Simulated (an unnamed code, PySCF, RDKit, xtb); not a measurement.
# Isomers of C5H7N3Si, a sample narrowed down, part 2 of 3

Which of a sample of isomers of C5H7N3Si is the most stable in the gas at 298.15 K, and what are its properties? The sample is small against all isomers, and the most stable one of this formula need not be in it.

xtb, the unnamed code and PySCF; isolated molecules. The steps go on from the part before.

### Step 6. After refinement

```csv
label,spin,r2SCAN-D4/def2-SVP (kcal/mol),"PBE-D3(BJ)/def2-SVP, relaxed (kcal/mol)",time
c809a,singlet,0.0,0.0,17 s
c274a,singlet,4.0,4.2,19 s
c561b,singlet,16.6,18.3,42 s
```

c809a: Bond lengths: C1–C2 1.494 Å, C2–C4 1.405 Å, C4–C5 1.414 Å, C2–N6 1.372 Å, C3–N6 1.324 Å, C3–N7 1.377 Å, C4–N7 1.402 Å, C5–N8 1.178 Å, N7–Si9 1.804 Å, C1–H10 1.109 Å, C1–H11 1.109 Å, C1–H12 1.105 Å, C3–H13 1.099 Å, Si9–H14 1.497 Å, Si9–H15 1.496 Å, Si9–H16 1.496 Å. Some angles: C1–C2–C4 128.0°, C1–C2–N6 122.9°, C4–C2–N6 109.1°, C2–C4–C5 130.8°, C2–C4–N7 106.6°, C5–C4–N7 122.6°, C4–C5–N8 179.5°, C2–N6–C3 106.3°, N6–C3–N7 113.1°, C3–N7–C4 104.9°.

c274a: Bond lengths: C1–C2 1.409 Å, C2–C3 1.413 Å, C3–C4 1.430 Å, C4–C5 1.390 Å, C1–N6 1.180 Å, C3–N7 1.377 Å, C2–N8 1.410 Å, C5–N8 1.377 Å, N8–Si9 1.790 Å, N7–H10 1.021 Å, N7–H11 1.020 Å, C4–H12 1.096 Å, C5–H13 1.096 Å, Si9–H14 1.499 Å, Si9–H15 1.499 Å, Si9–H16 1.499 Å. Some angles: C1–C2–C3 128.3°, C1–C2–N8 123.2°, C3–C2–N8 108.5°, C2–C1–N6 178.5°, C2–C3–C4 106.5°, C2–C3–N7 126.2°, C4–C3–N7 127.2°, C3–C4–C5 107.4°, C4–C5–N8 110.1°, C2–N8–C5 107.4°.

c561b: Bond lengths: C1–C2 1.226 Å, C2–C3 1.424 Å, C3–C4 1.396 Å, C4–N6 1.385 Å, C5–N6 1.390 Å, C3–N8 1.392 Å, C5–N8 1.316 Å, N6–Si9 1.810 Å, N7–Si9 1.725 Å, C1–H10 1.081 Å, C4–H11 1.095 Å, Si9–H12 1.495 Å, Si9–H13 1.495 Å, N7–H14 1.023 Å, N7–H15 1.023 Å, C5–H16 1.099 Å. Some angles: C1–C2–C3 179.2°, C2–C3–C4 127.0°, C2–C3–N8 123.2°, C4–C3–N8 109.7°, C3–C4–N6 106.6°, C4–N6–C5 105.3°, C4–N6–Si9 127.3°, C5–N6–Si9 127.2°, N6–C5–N8 113.3°, C3–N8–C5 105.1°.

### Step 7. Are they minima? Harmonic frequencies

The lowest few in one piece go on as finalists. In this search the thermal terms come from GFN2-xTB at its own nearest minimum. The first, c809a:

start.xyz

```xyz
16
c809a
C     -0.413032     1.455883    -1.416034
C     -0.391948     0.677460    -0.141250
C     -0.361859     0.289158     1.981093
C     -0.383309    -0.717739     0.021039
C     -0.391228    -1.759734    -0.935392
N     -0.377865     1.272798     1.095110
N     -0.363731    -0.960064     1.402265
N     -0.397900    -2.620058    -1.739402
Si    -0.345909    -2.566911     2.222506
H     -1.316934     1.228425    -2.017316
H      0.466069     1.222410    -2.050700
H     -0.405552     2.536331    -1.184280
H     -0.347756     0.416219     3.072236
H     -0.324459    -2.228167     3.680693
H      0.884868    -3.311598     1.810172
H     -1.583280    -3.320610     1.847882
```

Command:

```console
$ xtb start.xyz --gfn 2 --ohess tight
```

Log (excerpt; [...] marks lines left out):

```text
[...]
         ::                     SUMMARY                     ::
         :::::::::::::::::::::::::::::::::::::::::::::::::::::
         :: total energy             -24.781240422234 Eh    ::
         :: gradient norm              0.000151284308 Eh/a0 ::
         :: HOMO-LUMO gap              3.534257849440 eV    ::
         ::.................................................::
         :: SCC energy               -25.175319226333 Eh    ::
         :: -> isotropic ES            0.036814708019 Eh    ::
         :: -> anisotropic ES          0.006390822728 Eh    ::
         :: -> anisotropic XC          0.025591442701 Eh    ::
         :: -> dispersion             -0.014149977056 Eh    ::
         :: repulsion energy           0.394078804099 Eh    ::
         :: add. restraining           0.000000000000 Eh    ::
         :: total charge              -0.000000000000 e     ::
         :::::::::::::::::::::::::::::::::::::::::::::::::::::
[...]
          | TOTAL ENERGY              -24.781240422234 Eh   |
          | TOTAL ENTHALPY            -24.661980920357 Eh   |
          | TOTAL FREE ENERGY         -24.707002591450 Eh   |
          | GRADIENT NORM               0.000151430673 Eh/α |
[...]
```

### Step 8. Zero-point energy and free-energy terms

As xtb prints them, at 298.15 K, with its own treatment of low modes:

```csv
label,SMILES,spin,lowest mode (cm⁻¹),zero-point (kcal/mol),G − E (kcal/mol)
c809a,Cc1ncn([SiH3])c1C#N,singlet,60i,68.4,46.6
c274a,N#Cc1c(N)ccn1[SiH3],singlet,61,68.5,46.6
c561b,C#Cc1cn([SiH2]N)cn1,singlet,17,68.6,46.0
```

c809a keeps an imaginary mode, so the thermal terms were not taken at a true minimum.

### Step 9. Last filter: a higher level

Each finalist gets a single point at CCSD(T)/def2-SVP + MP2/def2-TZVPP - MP2/def2-SVP.

c809a, CCSD(T)/def2-SVP:

input.yaml

```yaml
crystal:
  periodic: [false, false, false]
  atoms:
    - symbol: C
      position_ang: [-0.413032, 1.455883, -1.416034]
    - symbol: C
      position_ang: [-0.391948, 0.677460, -0.141250]
    - symbol: C
      position_ang: [-0.361859, 0.289158, 1.981093]
    - symbol: C
      position_ang: [-0.383309, -0.717739, 0.021039]
    - symbol: C
      position_ang: [-0.391228, -1.759734, -0.935392]
    - symbol: N
      position_ang: [-0.377865, 1.272798, 1.095110]
    - symbol: N
      position_ang: [-0.363731, -0.960064, 1.402265]
    - symbol: N
      position_ang: [-0.397900, -2.620058, -1.739402]
    - symbol: Si
      position_ang: [-0.345909, -2.566911, 2.222506]
    - symbol: H
      position_ang: [-1.316934, 1.228425, -2.017316]
    - symbol: H
      position_ang: [0.466069, 1.222410, -2.050700]
    - symbol: H
      position_ang: [-0.405552, 2.536331, -1.184280]
    - symbol: H
      position_ang: [-0.347756, 0.416219, 3.072236]
    - symbol: H
      position_ang: [-0.324459, -2.228167, 3.680693]
    - symbol: H
      position_ang: [0.884868, -3.311598, 1.810172]
    - symbol: H
      position_ang: [-1.583280, -3.320610, 1.847882]
basis:
  gaussian: {orbitals: def2-SVP}
correlation: {method: ccsd_t, frozen_orbitals: {Si: 5, C: 1, H: 0, "N": 1}}
```

Command:

```console
$ dft run input.yaml --threads 2 --pin off --max-ram 5220MiB --events-out events.jsonl --progress --plain --runs-dir runs
```

Log (excerpt; [...] marks lines left out):

```text
Warning: RAYON_NUM_THREADS=2 ignored (pool sized by the plan → 2); use --threads N
Functional definition: HF
  name "HF"
[...]
1690 factors; integrals over basis functions are off by at most 1.5e-3 eV
[...]
mean field -17560.50476696 eV, -645.3366472481 hartree, gradient 2.4e-6 eV, S^2 0.000000; 0 other end points of the search recorded, 0 dependent functions left out; unrestricted orbitals would lower it
13 core orbitals not correlated: weight in the atoms' cores, before any rotation towards them, 1.000 or more for the frozen orbitals, at most 0.000 for the correlated occupied ones
reference -17560.50476696 eV, -645.3366472481 hartree; 23, 23 occupied and 129, 129 virtual orbitals, 1690 factors
second order -33.65927499 eV of doubles, -0.00000000 eV of singles
cycle   1  -33.54680160 eV  change    1.1e-1 eV  update   1.6e-1
[...]
cycle  10  -34.93631417 eV  change    2.4e-5 eV  update   2.8e-5
perturbative correction -1.50630071 eV, -0.0553555300 hartree
Total energy: -17596.94738183 eV, -646.6758886430 hartree
```

Wall time 40 s (2 threads of Intel Xeon 6975P-C (Granite Rapids), shared host); peak memory 2.1 GiB.

### Step 10. c809a at MP2/def2-TZVPP

input.yaml

```yaml
basis:
  gaussian: {orbitals: def2-TZVPP}
crystal:
  periodic: [false, false, false]
  atoms:
    - {symbol: C, position_ang: [-0.413032, 1.455883, -1.416034]}
    - {symbol: C, position_ang: [-0.391948, 0.677460, -0.141250]}
    - {symbol: C, position_ang: [-0.361859, 0.289158, 1.981093]}
    - {symbol: C, position_ang: [-0.383309, -0.717739, 0.021039]}
    - {symbol: C, position_ang: [-0.391228, -1.759734, -0.935392]}
    - {symbol: "N", position_ang: [-0.377865, 1.272798, 1.095110]}
    - {symbol: N, position_ang: [-0.363731, -0.960064, 1.402265]}
    - {symbol: N, position_ang: [-0.397900, -2.620058, -1.739402]}
    - {symbol: Si, position_ang: [-0.345909, -2.566911, 2.222506]}
    - {symbol: H, position_ang: [-1.316934, 1.228425, -2.017316]}
    - {symbol: H, position_ang: [0.466069, 1.222410, -2.050700]}
    - {symbol: H, position_ang: [-0.405552, 2.536331, -1.184280]}
    - {symbol: H, position_ang: [-0.347756, 0.416219, 3.072236]}
    - {symbol: H, position_ang: [-0.324459, -2.228167, 3.680693]}
    - {symbol: H, position_ang: [0.884868, -3.311598, 1.810172]}
    - {symbol: H, position_ang: [-1.583280, -3.320610, 1.847882]}
correlation: {method: mp2, frozen_orbitals: {Si: 5, C: 1, H: 0, "N": 1}}
```

Command:

```console
$ dft run input.yaml --threads 2 --pin off --max-ram 5220MiB --events-out events.jsonl --progress --plain --runs-dir runs
```

Log (excerpt; [...] marks lines left out):

```text
Warning: RAYON_NUM_THREADS=2 ignored (pool sized by the plan → 2); use --threads N
Functional definition: HF
  name "HF"
[...]
2346 factors; integrals over basis functions are off by at most 1.2e-3 eV
[...]
mean field -17574.20479105 eV, -645.8401138471 hartree, gradient 2.9e-6 eV, S^2 0.000000; 0 other end points of the search recorded, 0 dependent functions left out; unrestricted orbitals would lower it
13 core orbitals not correlated: weight in the atoms' cores, before any rotation towards them, 1.000 or more for the frozen orbitals, at most 0.000 for the correlated occupied ones
reference -17574.20479105 eV, -645.8401138471 hartree; 23, 23 occupied and 352, 352 virtual orbitals, 2346 factors
second order -40.99187284 eV of doubles, -0.00000000 eV of singles
Total energy: -17615.19666389 eV, -647.3465373887 hartree
```

It took 20 s on 2 threads of Intel Xeon 6975P-C (Granite Rapids), shared host; peak memory 1.6 GiB.

### Step 11. c274a at CCSD(T)/def2-SVP

input.yaml

```yaml
crystal:
  periodic: [false, false, false]
  atoms:
    - {symbol: C, position_ang: [-1.778517, 0.487554, -0.568384]}
    - {symbol: C, position_ang: [-0.654490, -0.064485, 0.077064]}
    - {symbol: C, position_ang: [0.665473, 0.439147, 0.119190]}
    - {symbol: C, position_ang: [1.421997, -0.471638, 0.921861]}
    - {symbol: C, position_ang: [0.558902, -1.481476, 1.329705]}
    - {symbol: N, position_ang: [-2.704641, 0.975950, -1.113426]}
    - {symbol: "N", position_ang: [1.132323, 1.554374, -0.540897]}
    - {symbol: "N", position_ang: [-0.703572, -1.257691, 0.827615]}
    - {symbol: Si, position_ang: [-2.154322, -2.278073, 1.071161]}
    - {symbol: H, position_ang: [0.425491, 2.214116, -0.870137]}
    - {symbol: H, position_ang: [1.955622, 2.005667, -0.143162]}
    - {symbol: H, position_ang: [2.488033, -0.395462, 1.162835]}
    - {symbol: H, position_ang: [0.762662, -2.360547, 1.951969]}
    - {symbol: H, position_ang: [-3.222717, -1.488080, 1.764353]}
    - {symbol: H, position_ang: [-2.654604, -2.775763, -0.250806]}
    - {symbol: H, position_ang: [-1.671543, -3.406937, 1.930307]}
basis:
  gaussian: {orbitals: def2-SVP}
correlation: {method: ccsd_t, frozen_orbitals: {Si: 5, C: 1, H: 0, "N": 1}}
```

Command:

```console
$ dft run input.yaml --threads 2 --pin off --max-ram 5220MiB --events-out events.jsonl --progress --plain --runs-dir runs
```

Log (excerpt; [...] marks lines left out):

```text
Warning: RAYON_NUM_THREADS=2 ignored (pool sized by the plan → 2); use --threads N
Functional definition: HF
  name "HF"
[...]
1688 factors; integrals over basis functions are off by at most 1.2e-3 eV
[...]
mean field -17560.21991639 eV, -645.3261791827 hartree, gradient 1.3e-6 eV, S^2 0.000000; 0 other end points of the search recorded, 0 dependent functions left out; unrestricted orbitals would lower it
13 core orbitals not correlated: weight in the atoms' cores, before any rotation towards them, 1.000 or more for the frozen orbitals, at most 0.000 for the correlated occupied ones
reference -17560.21991639 eV, -645.3261791827 hartree; 23, 23 occupied and 129, 129 virtual orbitals, 1688 factors
second order -33.59332692 eV of doubles, -0.00000000 eV of singles
cycle   1  -33.52846160 eV  change    6.5e-2 eV  update   1.6e-1
[...]
cycle  10  -34.85786923 eV  change    2.4e-5 eV  update   3.3e-5
perturbative correction -1.48151804 eV, -0.0544447838 hartree
Total energy: -17596.55930366 eV, -646.6616270331 hartree
```

Run time: 37 s. Hardware: 2 threads of Intel Xeon 6975P-C (Granite Rapids), shared host; peak memory 2.1 GiB.

For c809a, c274a, c561b the log finds that unrestricted Hartree-Fock orbitals lie lower, a sign to watch the closed-shell reference there.

### Step 12. The ranking

Energies in kcal/mol from c809a; G adds the thermal terms to the CCSD(T)/def2-SVP + MP2/def2-TZVPP - MP2/def2-SVP energy. The columns left of the relaxed level are at the tight-binding geometries.

```csv
label,SMILES,spin,GFN2-xTB,HF/STO-3G,r2SCAN-D4/def2-SVP,PBE-D3(BJ)/def2-SVP,HF/def2-SVP,MP2/def2-SVP,CCSD(T)/def2-SVP + MP2/def2-TZVPP - MP2/def2-SVP,G,share at equilibrium,T1
c809a,Cc1ncn([SiH3])c1C#N,singlet,0.0,0.0,0.0,0.0,0.0,0.0,0.0,0.0,100.0 %,0.015
c274a,N#Cc1c(N)ccn1[SiH3],singlet,10.7,18.3,4.0,4.2,6.6,8.1,6.3,6.3,< 0.1 %,0.015
c561b,C#Cc1cn([SiH2]N)cn1,singlet,19.7,40.2,16.6,18.3,15.7,18.9,11.2,10.7,< 0.1 %,0.013
```

Lowest found: c809a, `Cc1ncn([SiH3])c1C#N`, a singlet. Bond lengths: C1–C2 1.494 Å, C2–C4 1.405 Å, C4–C5 1.414 Å, C2–N6 1.372 Å, C3–N6 1.324 Å, C3–N7 1.377 Å, C4–N7 1.402 Å, C5–N8 1.178 Å, N7–Si9 1.804 Å, C1–H10 1.109 Å, C1–H11 1.109 Å, C1–H12 1.105 Å, C3–H13 1.099 Å, Si9–H14 1.497 Å, Si9–H15 1.496 Å, Si9–H16 1.496 Å. Some angles: C1–C2–C4 128.0°, C1–C2–N6 122.9°, C4–C2–N6 109.1°, C2–C4–C5 130.8°, C2–C4–N7 106.6°, C5–C4–N7 122.6°, C4–C5–N8 179.5°, C2–N6–C3 106.3°, N6–C3–N7 113.1°, C3–N7–C4 104.9°.

```xyz
16

C    -0.4130    1.4559   -1.4160
C    -0.3919    0.6775   -0.1412
C    -0.3619    0.2892    1.9811
C    -0.3833   -0.7177    0.0210
C    -0.3912   -1.7597   -0.9354
N    -0.3779    1.2728    1.0951
N    -0.3637   -0.9601    1.4023
N    -0.3979   -2.6201   -1.7394
Si   -0.3459   -2.5669    2.2225
H    -1.3169    1.2284   -2.0173
H     0.4661    1.2224   -2.0507
H    -0.4056    2.5363   -1.1843
H    -0.3478    0.4162    3.0722
H    -0.3245   -2.2282    3.6807
H     0.8849   -3.3116    1.8102
H    -1.5833   -3.3206    1.8479
```

### Step 13. Density, orbitals and dipole (PBE0/def2-SVPD)

input.yaml

```yaml
crystal:
  periodic: [false, false, false]
  atoms:
    - {symbol: C, position_ang: [-0.413032, 1.455883, -1.416034]}
    - {symbol: C, position_ang: [-0.391948, 0.677460, -0.141250]}
    - {symbol: C, position_ang: [-0.361859, 0.289158, 1.981093]}
    - {symbol: C, position_ang: [-0.383309, -0.717739, 0.021039]}
    - {symbol: C, position_ang: [-0.391228, -1.759734, -0.935392]}
    - {symbol: N, position_ang: [-0.377865, 1.272798, 1.095110]}
    - {symbol: "N", position_ang: [-0.363731, -0.960064, 1.402265]}
    - {symbol: N, position_ang: [-0.397900, -2.620058, -1.739402]}
    - {symbol: Si, position_ang: [-0.345909, -2.566911, 2.222506]}
    - {symbol: H, position_ang: [-1.316934, 1.228425, -2.017316]}
    - {symbol: H, position_ang: [0.466069, 1.222410, -2.050700]}
    - {symbol: H, position_ang: [-0.405552, 2.536331, -1.184280]}
    - {symbol: H, position_ang: [-0.347756, 0.416219, 3.072236]}
    - {symbol: H, position_ang: [-0.324459, -2.228167, 3.680693]}
    - {symbol: H, position_ang: [0.884868, -3.311598, 1.810172]}
    - {symbol: H, position_ang: [-1.583280, -3.320610, 1.847882]}
basis:
  gaussian: {orbitals: def2-SVPD}
hamiltonian: {xc: pbe0}
output: {forces: true, orbitals: {seedname: orbitals}}
```

Command:

```console
$ dft run input.yaml --threads 2 --pin off --max-ram 5220MiB --events-out events.jsonl --progress --plain --runs-dir runs
```

Log (excerpt; [...] marks lines left out):

```text
Warning: RAYON_NUM_THREADS=2 ignored (pool sized by the plan → 2); use --threads N
Functional definition: PBE0
  name "PBE0"
[...]
2063 factors; their error is unknown
[...]
mean field -17622.60563889 eV, -647.6188121981 hartree, gradient 1.2e-5 eV, S^2 0.000000; 0 other end points of the search recorded, 0 dependent functions left out
[...]
reference -17622.60568333 eV, -647.6188138311 hartree; 36, 36 occupied and 204, 204 virtual orbitals, 2063 factors
[...]
Atom 11 at    -0.405552     2.536331    -1.184280 Å, force    -0.001185    -0.313782    -0.060673 eV/Å
Atom 12 at    -0.347756     0.416219     3.072236 Å, force    -0.004643    -0.031595    -0.363207 eV/Å
Atom 13 at    -0.324459    -2.228167     3.680693 Å, force    -0.004106    -0.041677    -0.195564 eV/Å
Atom 14 at     0.884868    -3.311598     1.810172 Å, force    -0.171398     0.121005     0.039200 eV/Å
Atom 15 at    -1.583280    -3.320610     1.847882 Å, force     0.171511     0.123182     0.034534 eV/Å
Dipole moment:     0.008559     0.006258     0.685756 e Å
```

It took 12 s on 2 threads of Intel Xeon 6975P-C (Granite Rapids), shared host; peak memory 0.93 GiB.

[end of part 2 of 3]
